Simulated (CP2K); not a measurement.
# SnH2ClO (SMILES [OH][SnH][Cl]), step by step, part 2 of 2

CP2K 2026.2. Earlier steps stand in the parts before.

**3. The harmonic vibrations at PM3 (run 2)**

gas.inp reads:

```
&GLOBAL
   PROJECT_NAME gas
   RUN_TYPE VIBRATIONAL_ANALYSIS
   PRINT_LEVEL LOW
&END GLOBAL

&FORCE_EVAL
   METHOD Quickstep
   &DFT
      MULTIPLICITY 2
      UNRESTRICTED_KOHN_SHAM T
      &QS
         METHOD PM3
         EPS_DEFAULT 1.0E-10
         &SE
            &COULOMB
               CUTOFF [angstrom] 50
               RC_RANGE [angstrom] 0
            &END COULOMB
            &EXCHANGE
               CUTOFF [angstrom] 50
               RC_RANGE [angstrom] 0
            &END EXCHANGE
         &END SE
      &END QS
      &POISSON
         PERIODIC NONE
         POISSON_SOLVER ANALYTIC
      &END POISSON
      &SCF
         SCF_GUESS ATOMIC
         EPS_SCF 1.0E-08
         MAX_SCF 100
         ADDED_MOS 2
         &DIAGONALIZATION
            ALGORITHM STANDARD
         &END DIAGONALIZATION
         &MIXING
            METHOD DIRECT_P_MIXING
            ALPHA 0.4
         &END MIXING
      &END SCF
      &PRINT
         &MOMENTS
            PERIODIC F
            REFERENCE COM
            MAX_MOMENT 1
         &END MOMENTS
         &MULLIKEN OFF
         &END MULLIKEN
         &HIRSHFELD OFF
         &END HIRSHFELD
      &END PRINT
   &END DFT
   &SUBSYS
      &CELL
         ABC 11.1 11 9.8
         PERIODIC NONE
      &END CELL
      &COORD
         UNIT bohr
         O      8.2596735     9.9009819     7.5199440
         Sn    11.9139220    10.2115527     7.6436436
         Cl    13.1238758     7.5703770    11.0099431
         H      7.3322262     8.4022458     7.7219784
         H     12.6196723    13.2463924     8.2839206
      &END COORD
      &TOPOLOGY
         &CENTER_COORDINATES
         &END CENTER_COORDINATES
      &END TOPOLOGY
   &END SUBSYS
&END FORCE_EVAL

&VIBRATIONAL_ANALYSIS
   DX 0.01
   INTENSITIES T
   NPROC_REP 1
   &PRINT
      &PROGRAM_RUN_INFO ON
      &END PROGRAM_RUN_INFO
   &END PRINT
&END VIBRATIONAL_ANALYSIS
```

Launch:

```console
$ OMP_NUM_THREADS=1 cp2k.psmp gas.inp > gas.out
```

Log, shortened:

```text
CP2K| version string:                                       CP2K version 2026.2
[...]
 GLOBAL| Method name                                                        CP2K
[...]
 GLOBAL| Run type                                           VIBRATIONAL_ANALYSIS
[...]
                             - Atoms:                                          5
[...]
                             - Spherical basis functions:                     14
[...]
  Dipole moment [Debye]
    X=    0.00112728 Y=    0.00284336 Z=    0.01126606     Total=     0.01167388
 VIB|
[...]
 VIB|Frequency (cm^-1)  1.1082851725E+02    3.0530477494E+02    3.1803758319E+02
 VIB|IR int (KM/Mole)   9.9902450229E+00    1.4721226311E+01    1.7414385985E+02
[...]
 VIB|Frequency (cm^-1)  4.5588953808E+02    4.9240190577E+02    7.1870659530E+02
 VIB|IR int (KM/Mole)   9.4116260226E+00    3.2100319606E+01    1.8531068870E+02
[...]
 VIB|Frequency (cm^-1)  8.2352250938E+02    2.1608166795E+03    3.9915874646E+03
 VIB|IR int (KM/Mole)   1.0917486961E+01    4.3248892569E+01    5.5552167090E+01
[...]
```

Wall time 2.9 s (1 thread of Intel Xeon 6975P-C (Granite Rapids), shared host); peak memory 0.19 GiB.

**4. Outcome**

This closing draws on all 2 parts.

| quantity | value |
| --- | --- |
| run 1, PM3: total energy at the end | -26.59036 Eh |
| run 1, PM3: dipole moment | 3.27 D |
| run 1, PM3: heat of formation | -57.6 kcal/mol |
| run 2, PM3: lowest harmonic wavenumber | 111 cm⁻¹ |
| run 2, PM3: highest harmonic wavenumber | 3992 cm⁻¹ |
| run 2, PM3: zero-point energy | 56.1 kJ/mol |

What this shows: The optimisation (run 1, PM3) took 19 steps. All 9 modes (run 2, PM3) are real, so the shape is a minimum at this level.
